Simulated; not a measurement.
# MgBr2: a single-point run

Aim: a sound single-point run of MgBr2. The structure is shown as the input types it. The cell is built on a prototype (3R-MoS2 type) and needn't be the phase found in nature.

Program: an electronic-structure code. Level of theory: density functional or hybrid calculation with the settings of its input, plane waves. These are calculated values, not measurements.

## (1) Starting point

The structure is trigonal, space group R3m (No. 160). Conventional cell: a = 3.723 Å, b = 3.723 Å, c = 19.899 Å, α = 90.00°, β = 90.00°, γ = 120.00°. Mg (site symmetry 3m) is surrounded by 6 Br at 2.72 Å. Around Br (site symmetry 3m) lie 3 Mg at 2.72 Å.

The cell carries a charge of -1 e.

As a file:

```cif
data_structure
_symmetry_space_group_name_H-M 'P 1'
_symmetry_Int_Tables_number 1
_cell_length_a 6.9727
_cell_length_b 6.9727
_cell_length_c 6.9727
_cell_angle_alpha 30.968
_cell_angle_beta 30.968
_cell_angle_gamma 30.968
_cell_volume 79.62
loop_
_atom_site_label
_atom_site_type_symbol
_atom_site_fract_x
_atom_site_fract_y
_atom_site_fract_z
_atom_site_occupancy
Mg1 Mg 0.00000 0.00000 0.00000 1
Br1 Br 0.41688 0.41688 0.41688 1
Br2 Br 0.24979 0.24979 0.24979 1
```

## (2) The run

Contents of input.yaml:

```yaml
crystal:
  lattice:
    - [1.8614665484, 1.0747182128, 6.6330979711]
    - [-1.8614665484, 1.0747182128, 6.6330979711]
    - [0.0, -2.1494364256, 6.6330979711]
  atoms:
    - { symbol: Mg, position: [-4.2835e-06, -4.2835e-06, -4.2835e-06] }
    - { symbol: Br, position: [0.4168795636, 0.4168795636, 0.4168795636] }
    - { symbol: Br, position: [0.2497913865, 0.2497913865, 0.2497913865] }
kpoints:
  mp_grid: { grid: [6, 6, 6] }
hamiltonian:
  xc: pbe
scf:
  occupations: { method: fixed }
  n_extra_bands: 4
  max_iter: 51
output:
  forces: true
  stress: true
  eigenvalues: true
total_charge: -1
```

Started as:

```bash
dft run input.yaml --threads 4 --pin off --max-ram 3686MiB --backend cpu --events-out ev --progress --plain --runs-dir out
```

What happens when this is run?

The program refused the input before any cycle. Its message: «inconsistent input (scf.occupations.method, magnetization): a σ = 0 step fill (method: fixed, or a smearing width below the step floor) cannot realise an odd electron count (25) without a locked total moment ...»

The typed charge leaves an electron count that fixed occupations can't fill in whole bands.

Remedy: remove the charge, or use smearing if the charged cell is meant.

Cost: the run behind this (3 atoms in its input) lasted 0.12 s of wall time on 4 threads (processor not recorded). The program was a development build.
